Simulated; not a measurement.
# TaO2: the cost of one run

Method: DFT PBE+D3(BJ), scalar-relativistic, plane waves, PAW.

17 further runs of the same task are left out: 17 set aside as unsound or not needed.

**1. The system as given**

The structure is hexagonal, space group P-6m2 (No. 187). The conventional cell has a = 2.788 Å, b = 2.788 Å, c = 32.000 Å, α = 90.00°, β = 90.00°, γ = 120.00°. Ta (site symmetry -6m2) has 6 O at 2.03 Å as nearest neighbours. O (site symmetry 3m) has 3 Ta at 2.03 Å as nearest neighbours.

Coordinates:

```
Ta O
1.0
     2.78800    0.00000    0.00000
    -1.39400    2.41448    0.00000
     0.00000    0.00000   32.00000
Ta O
1 2
Direct
  0.00000 0.00000 0.50000
  0.33333 0.66667 0.53889
  0.33333 0.66667 0.46111
```

This is the geometry of the first run shown, built on a cell relaxed beforehand with the same method.

**2. What is varied**

Atoms count from 1 in the order of the input.

The lattice constant and the thickness of a sheet are varied, nothing relaxed.

The axes are (1) lattice constant a of the sheet (both vectors scaled alike): 7 values from 2.788 to 3.144 Å; (2) thickness: height of O2 above O3, all heights scaled alike: 7 values from 2.182 to 2.551 Å.

Nothing else is relaxed. Points are written as (first, second).

**3. Grid point (2.788 Å, 2.489 Å)**

Along c the cell is not periodic, so the sheet has no images above or below.

input.yaml

```yaml
crystal:
  lattice:
    - [2.788, 0.0, 0.0]
    - [-1.394, 2.4144788258, 0.0]
    - [0.0, 0.0, 32.0]
  atoms:
    - { symbol: Ta, position: [0.0, 0.0, 0.5] }
    - { symbol: O, position: [0.3333333333, 0.6666666667, 0.538890625] }
    - { symbol: O, position: [0.3333333333, 0.6666666667, 0.461109375] }
  periodic: [true, true, false]
basis:
  ecutwfc: 420
kpoints:
  mp_grid: { grid: [18, 18, 1] }
hamiltonian:
  xc: pbe
  dispersion: d3bj
scf:
  occupations: { method: gaussian, width: 0.1 }
output:
  forces: true
  stress: true
  eigenvalues: true
```

Command:

```sh
$ dft run input.yaml --threads 1 --pin off --max-ram 3072MiB --backend cpu --events-out ev --progress --plain --runs-dir out
```

What time and memory should one allow on 1 thread of Intel Xeon 6975P-C (Granite Rapids), shared host?

About 8.8 s, with a peak of 0.49 GiB.
